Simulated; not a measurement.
# Li7La8AlS8O8, charge +2: a single-point run

Wanted: a converged single-point run for Li7La8AlS8O8, charge +2, and a check of what comes out. The structure is shown as the input types it.

Computed with an electronic-structure code (DFT PBE, scalar-relativistic, plane waves, PAW; settings changed, unless a step's input says otherwise).

### Step 1. The system as given

The structure is monoclinic, space group Pm (No. 6). The conventional cell has a = 8.047 Å, b = 8.047 Å, c = 8.787 Å, α = 90.00°, β = 90.00°, γ = 90.00°. La (site symmetry 1) is surrounded by 4 O at 2.35 to 2.38 Å. Around La (site symmetry 1) lie 4 O at 2.33 to 2.36 Å. Around La (site symmetry m) lie 4 O at 2.35 to 2.38 Å. La (site symmetry m) has 4 O at 2.35 to 2.37 Å as nearest neighbours. Around La (site symmetry m) lie 4 O at 2.33 to 2.36 Å. Al (site symmetry m) has 4 S at 2.29 Å as nearest neighbours. Li (site symmetry m) has 4 S at 2.40 to 2.59 Å as nearest neighbours.

Structure file:

```xyz
32
Lattice="0.0000 8.0475 0.0000 8.0475 0.0000 0.0000 0.0000 0.0000 -8.7869" Properties=species:S:1:pos:R:3 pbc="T T T"
La    4.0600    2.0126   -1.1998
La    4.0707    6.0353   -1.2744
La   -0.0493    2.0126   -1.2006
La   -0.0608    6.0352   -1.2754
La    2.0045    4.0657   -7.6026
La    2.0044   -0.0433   -7.6047
La    6.0291    4.0767   -7.5272
La    6.0291   -0.0532   -7.5276
Al    2.0061    2.0067   -4.4012
Li    2.0051    6.0374   -4.5366
Li    6.0286    2.0095   -4.2663
Li    6.0293    6.0317   -4.4036
Li   -0.0838   -0.0812   -4.4017
Li   -0.0818    4.0979   -4.4011
Li    4.0950   -0.0817   -4.4014
Li    4.0929    4.0983   -4.4005
O    -0.0233    4.0401   -0.0079
O    -0.0241   -0.0170   -0.0095
O     4.0336    4.0398   -0.0065
O     4.0343   -0.0167   -0.0083
O     2.0051    2.0117   -0.0085
O     2.0050    6.0348   -0.1446
O     6.0293    2.0117    0.1274
O     6.0289    6.0351   -0.0070
S     2.0058    3.8867   -3.0982
S     2.0059    0.1268   -3.0979
S     6.0301    4.0320   -2.9687
S     6.0296   -0.0131   -2.9687
S     3.8868    2.0078   -5.7033
S     4.0269    6.0323   -5.8352
S     0.1264    2.0076   -5.7049
S    -0.0158    6.0326   -5.8354
```

### Step 2. The run

Input file input.yaml:

```yaml
crystal:
  lattice:
    - [0.0, 8.0474621015, 0.0]
    - [8.0474621015, 0.0, 0.0]
    - [0.0, 0.0, -8.7868657845]
  atoms:
    - { symbol: La, position: [0.250089127, 0.5045031635, 0.1365411867] }
    - { symbol: La, position: [0.7499615035, 0.5058415614, 0.1450356052] }
    - { symbol: La, position: [0.2500971218, -0.0061232695, 0.1366350879] }
    - { symbol: La, position: [0.7499546659, -0.007552185, 0.145150303] }
    - { symbol: La, position: [0.5052124235, 0.249089916, 0.8652227649] }
    - { symbol: La, position: [-0.0053772341, 0.2490770534, 0.8654595892] }
    - { symbol: La, position: [0.5065864499, 0.749192695, 0.8566469613] }
    - { symbol: La, position: [-0.0066054222, 0.7491928404, 0.8566900153] }
    - { symbol: Al, position: [0.2493561194, 0.2492773757, 0.5008799055] }
    - { symbol: Li, position: [0.7502290011, 0.2491598248, 0.5162932982] }
    - { symbol: Li, position: [0.2497003576, 0.7491366983, 0.4855307106] }
    - { symbol: Li, position: [0.7495212506, 0.7492187327, 0.5011550188] }
    - { symbol: Li, position: [-0.0100842105, -0.0104088921, 0.500937323] }
    - { symbol: Li, position: [0.5092176177, -0.0101648427, 0.5008772842] }
    - { symbol: Li, position: [-0.0101569258, 0.5088514115, 0.5009017117] }
    - { symbol: Li, position: [0.5092712303, 0.5085991472, 0.5008046479] }
    - { symbol: O, position: [0.5020372047, -0.0028947125, 0.0008989672] }
    - { symbol: O, position: [-0.0021064668, -0.0029886681, 0.0010819444] }
    - { symbol: O, position: [0.5019959889, 0.5012306659, 0.0007391701] }
    - { symbol: O, position: [-0.0020740332, 0.5013161699, 0.0009401545] }
    - { symbol: O, position: [0.2499742357, 0.2491586167, 0.0009718304] }
    - { symbol: O, position: [0.7499026808, 0.2491496627, 0.0164587492] }
    - { symbol: O, position: [0.2499784243, 0.7492217294, -0.0144942979] }
    - { symbol: O, position: [0.7499344242, 0.7491684408, 0.0008007488] }
    - { symbol: S, position: [0.4829728186, 0.2492506051, 0.3525920065] }
    - { symbol: S, position: [0.0157534976, 0.2492630008, 0.352564782] }
    - { symbol: S, position: [0.5010235846, 0.7493128333, 0.3378602687] }
    - { symbol: S, position: [-0.0016280713, 0.7492577143, 0.3378606254] }
    - { symbol: S, position: [0.2494953971, 0.4829791267, 0.6490665374] }
    - { symbol: S, position: [0.7495918113, 0.5003936271, 0.6640781295] }
    - { symbol: S, position: [0.2494639159, 0.0157087537, 0.6492524238] }
    - { symbol: S, position: [0.7496257064, -0.0019615517, 0.6641098534] }
  host:
    lattice:
      - [4.0237310507, 0.0, 0.0]
      - [0.0, 4.0237310507, 0.0]
      - [0.0, 0.0, 8.7868657845]
    atoms:
      - { symbol: La, position: [0.0, 0.5, 0.8575675262] }
      - { symbol: La, position: [0.5, 0.0, 0.1424324738] }
      - { symbol: Li, position: [0.5, 0.5, 0.5] }
      - { symbol: Li, position: [0.0, 0.0, 0.5] }
      - { symbol: O, position: [0.0, 0.0, 0.0] }
      - { symbol: O, position: [0.5, 0.5, 0.0] }
      - { symbol: S, position: [0.5, 0.0, 0.6608908857] }
      - { symbol: S, position: [0.0, 0.5, 0.3391091143] }
total_charge: 2
basis:
  ecutwfc: 420
  xc_grid: 2
kpoints:
  mp_grid: { grid: [2, 2, 2], shift: [0.5, 0.5, 0.5] }
hamiltonian:
  xc: pbe
scf:
  occupations: { method: fermi_dirac, width: 0.3 }
  n_extra_bands: 0
  max_iter: 80
output:
  forces: true
  eigenvalues: true
```

On the command line:

```console
> dft run input.yaml --threads 8 --pin off --max-ram 14336MiB --backend cpu --events-out ev --progress --plain --runs-dir out
```

Output:

```text
Error: inconsistent input (scf.n_extra_bands, scf.occupations.method): n_bands = 103 leaves no empty band above the 103 bands per channel that the deck's 206 electrons occupy, and the occupations search for the Fermi level (a smearing at a finite width, or tetrahedra): a level found among occupied bands alone can fill a metal as an insulator; raise scf.n_extra_bands until at least 104 bands are solved (omitted, it auto-derives to 147) (see scf.n_extra_bands in the input reference)
```

Run time: 0.06 s. Hardware: 8 threads of Arm Neoverse V1, shared host; peak memory 0.087 GiB.

### Step 3. Reading the log

Nothing was computed: the input was turned down at the start. It says: «inconsistent input (scf.n_extra_bands, scf.occupations.method): n_bands = 103 leaves no empty band above the 103 bands per channel that the deck's 206 electrons occupy ...»

In the input, scf.n_extra_bands is 0. The band count leaves no room above the highest filled state.

Remedy: leave the band count at its default.

### Step 4. Summary of results

```
quantity          value
  ending        refused
   cause  too few bands
```

Nothing from this run should be quoted.
